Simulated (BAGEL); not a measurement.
# C2HF2Si (SMILES C#C[Si](F)F): UHF/3-21G (density fitting with qzvpp-jkfit)

Aim: the vertical doublet–quartet gap of C2HF2Si at UHF/3-21G (density fitting with qzvpp-jkfit), from 2 runs. 

The calculation is run with BAGEL 1.2.2.

21 further runs of the same task are left out: 3 that didn't finish, 18 set aside as unsound or not needed.

### 1 Starting point

C2HF2Si: 6 atoms, total charge 0, spin state doublet. As SMILES, `C#C[Si](F)F`. The shape is that of a PBE0-D4/def2-TZVP optimisation.

Bond lengths: C1–C2 1.207 Å, C2–Si3 1.808 Å, Si3–F4 1.588 Å, Si3–F5 1.588 Å, C1–H6 1.067 Å. Angles: C1–C2–Si3 171.4°, C2–Si3–F4 109.5°, C2–Si3–F5 109.5°, F4–Si3–F5 107.2°, C2–C1–H6 178.8°.

### 2 A single-point energy at UHF/3-21G (density fitting with qzvpp-jkfit)

input.json reads:

```json
{ "bagel" : [

{
  "title" : "molecule",
  "basis" : "3-21g",
  "df_basis" : "qzvpp-jkfit",
  "angstrom" : true,
  "geometry" : [
    { "atom" : "C", "xyz" : [      -0.085900,       0.313400,       1.696400 ] },
    { "atom" : "C", "xyz" : [      -0.084900,       0.112400,       0.506300 ] },
    { "atom" : "Si", "xyz" : [      -0.336300,      -0.088600,      -1.273300 ] },
    { "atom" : "F", "xyz" : [      -0.156000,      -1.617200,      -1.664300 ] },
    { "atom" : "F", "xyz" : [       0.771500,       0.732700,      -2.060700 ] },
    { "atom" : "H", "xyz" : [      -0.066400,       0.483200,       2.749300 ] }
  ]
},

{ "title" : "uhf", "nopen" : 1 },

{ "title" : "print", "file" : "orbitals.molden", "orbitals" : true }

]}
```

Started as:

```
$ BAGEL_NUM_THREADS=1 BAGEL input.json > input.out
```

What it wrote:

```text
* using 1 threads per process

  ===============================================================
  ===============================================================

  *** Geometry ***

  { "atom" : "C", "xyz" : [     -0.162327,      0.592240,      3.205731 ] },
  { "atom" : "C", "xyz" : [     -0.160438,      0.212405,      0.956768 ] },
  { "atom" : "Si", "xyz" : [     -0.635515,     -0.167430,     -2.406188 ] },
  { "atom" : "F", "xyz" : [     -0.294797,     -3.056065,     -3.145071 ] },
  { "atom" : "F", "xyz" : [      1.457924,      1.384602,     -3.894159 ] },
  { "atom" : "H", "xyz" : [     -0.125478,      0.913116,      5.195424 ] },

  Number of auxiliary basis functions:      450

  Since a DF basis is specified, we compute 2- and 3-index integrals:
    o Being stored without compression. Storage requirement is 0.009 GB

  Number of basis functions:       51
  Number of electrons      :       45

    * METHOD: MOLECULE                             0.15

  *** Open-shell HF ***

  === Nuclear Repulsion ===
   199.3484950240

      * DIIS with orbital gradients will be used.

  === UHF iteration (3-21g) ===
      0       -560.94658916          0.05355084           0.06
      1       -561.08864573          0.02976900           0.06
      2       -561.11939746          0.01660375           0.06
      3       -561.13194784          0.00147052           0.06
      4       -561.13227912          0.00084860           0.06
      5       -561.13240434          0.00017662           0.06
      6       -561.13244028          0.00007495           0.06
      7       -561.13246453          0.00004293           0.06
      8       -561.13249038          0.00003326           0.06
      9       -561.13251905          0.00002929           0.06
     10       -561.13259793          0.00001945           0.06
     11       -561.13265793          0.00001449           0.06
     12       -561.13269362          0.00000834           0.06
     13       -561.13272374          0.00000612           0.06
     14       -561.13273648          0.00000500           0.06
     15       -561.13274376          0.00000474           0.06
     16       -561.13274871          0.00000470           0.06
     17       -561.13276284          0.00000429           0.06
     18       -561.13277166          0.00000371           0.06
     19       -561.13277327          0.00000349           0.06
     20       -561.13277277          0.00000358           0.06
     21       -561.13277349          0.00000336           0.06
     22       -561.13277793          0.00000267           0.06
     23       -561.13278163          0.00000187           0.06
     24       -561.13278174          0.00000114           0.06
     25       -561.13278168          0.00000065           0.06
     26       -561.13278167          0.00000064           0.06
     27       -561.13278173          0.00000031           0.06
     28       -561.13278175          0.00000009           0.06
     29       -561.13278175          0.00000006           0.06
     30       -561.13278175          0.00000004           0.06
     31       -561.13278175          0.00000003           0.07
     32       -561.13278175          0.00000003           0.06
     33       -561.13278175          0.00000002           0.06
     34       -561.13278175          0.00000001           0.06
    * SCF iteration converged.

    * S^2 (UHF) is 0.8048

    * Permanent dipole moment:
           (    0.748438,    -0.450793,    -0.921130) a.u.

    * METHOD: UHF                                  2.29

    * METHOD: PRINT                                0.01

  ===============================================================
```

Run time: 2.6 s. Hardware: 1 thread of Arm Neoverse V1, shared host.

### 3 The quartet

calc.json reads:

```json
{ "bagel" : [

{
  "title" : "molecule",
  "basis" : "3-21g",
  "df_basis" : "qzvpp-jkfit",
  "angstrom" : true,
  "geometry" : [
    { "atom" : "C", "xyz" : [      -0.085900,       0.313400,       1.696400 ] },
    { "atom" : "C", "xyz" : [      -0.084900,       0.112400,       0.506300 ] },
    { "atom" : "Si", "xyz" : [      -0.336300,      -0.088600,      -1.273300 ] },
    { "atom" : "F", "xyz" : [      -0.156000,      -1.617200,      -1.664300 ] },
    { "atom" : "F", "xyz" : [       0.771500,       0.732700,      -2.060700 ] },
    { "atom" : "H", "xyz" : [      -0.066400,       0.483200,       2.749300 ] }
  ]
},

{
  "title" : "uhf",
  "nopen" : 3
},

{
  "title" : "print",
  "file" : "orbitals.molden",
  "orbitals" : true
}

]}
```

Started as:

```
$ BAGEL_NUM_THREADS=1 BAGEL calc.json > calc.out
```

What it wrote:

```text
* using 1 threads per process

  ===============================================================
  ===============================================================

  *** Geometry ***

  { "atom" : "C", "xyz" : [     -0.162327,      0.592240,      3.205731 ] },
  { "atom" : "C", "xyz" : [     -0.160438,      0.212405,      0.956768 ] },
  { "atom" : "Si", "xyz" : [     -0.635515,     -0.167430,     -2.406188 ] },
  { "atom" : "F", "xyz" : [     -0.294797,     -3.056065,     -3.145071 ] },
  { "atom" : "F", "xyz" : [      1.457924,      1.384602,     -3.894159 ] },
  { "atom" : "H", "xyz" : [     -0.125478,      0.913116,      5.195424 ] },

  Number of auxiliary basis functions:      450

  Since a DF basis is specified, we compute 2- and 3-index integrals:
    o Being stored without compression. Storage requirement is 0.009 GB

  Number of basis functions:       51
  Number of electrons      :       45

    * METHOD: MOLECULE                             0.15

  *** Open-shell HF ***

  === Nuclear Repulsion ===
   199.3484950240

      * DIIS with orbital gradients will be used.

  === UHF iteration (3-21g) ===
      0       -560.77840130          0.05207099           0.07
      1       -560.91611891          0.03014962           0.06
      2       -560.94935752          0.01673081           0.06
      3       -560.96273462          0.00111944           0.06
      4       -560.96347392          0.00028416           0.07
      5       -560.96359925          0.00016682           0.06
      6       -560.96367155          0.00007087           0.07
      7       -560.96370883          0.00004882           0.07
      8       -560.96374287          0.00003834           0.07
      9       -560.96377206          0.00002914           0.07
     10       -560.96380029          0.00001716           0.07
     11       -560.96381094          0.00000704           0.06
     12       -560.96381181          0.00000246           0.06
     13       -560.96381183          0.00000070           0.07
     14       -560.96381184          0.00000024           0.06
     15       -560.96381184          0.00000013           0.06
     16       -560.96381184          0.00000009           0.07
     17       -560.96381184          0.00000008           0.06
     18       -560.96381184          0.00000007           0.06
     19       -560.96381184          0.00000006           0.06
     20       -560.96381184          0.00000005           0.06
     21       -560.96381184          0.00000003           0.07
     22       -560.96381184          0.00000003           0.07
     23       -560.96381184          0.00000002           0.06
     24       -560.96381184          0.00000001           0.07
     25       -560.96381184          0.00000001           0.07
    * SCF iteration converged.

    * S^2 (UHF) is 3.7859

    * Permanent dipole moment:
           (    0.721920,    -0.460005,    -1.037708) a.u.

    * METHOD: UHF                                  1.79

    * METHOD: PRINT                                0.01

  ===============================================================
```

Wall time 2.1 s (1 thread of Arm Neoverse V1, shared host).

### 4 Results

Level: UHF/3-21G (density fitting with qzvpp-jkfit).

```
                                        quantity          value
                           doublet: total energy  -561.13278 Eh
                          doublet: dipole moment         3.23 D
                                   doublet: ⟨S²⟩          0.805
                           quartet: total energy  -560.96381 Eh
                          quartet: dipole moment         3.42 D
                                   quartet: ⟨S²⟩          3.786
vertical energy of the quartet above the doublet       4.598 eV
```

At this shape the quartet lies 4.60 eV (444 kJ/mol) above the doublet.
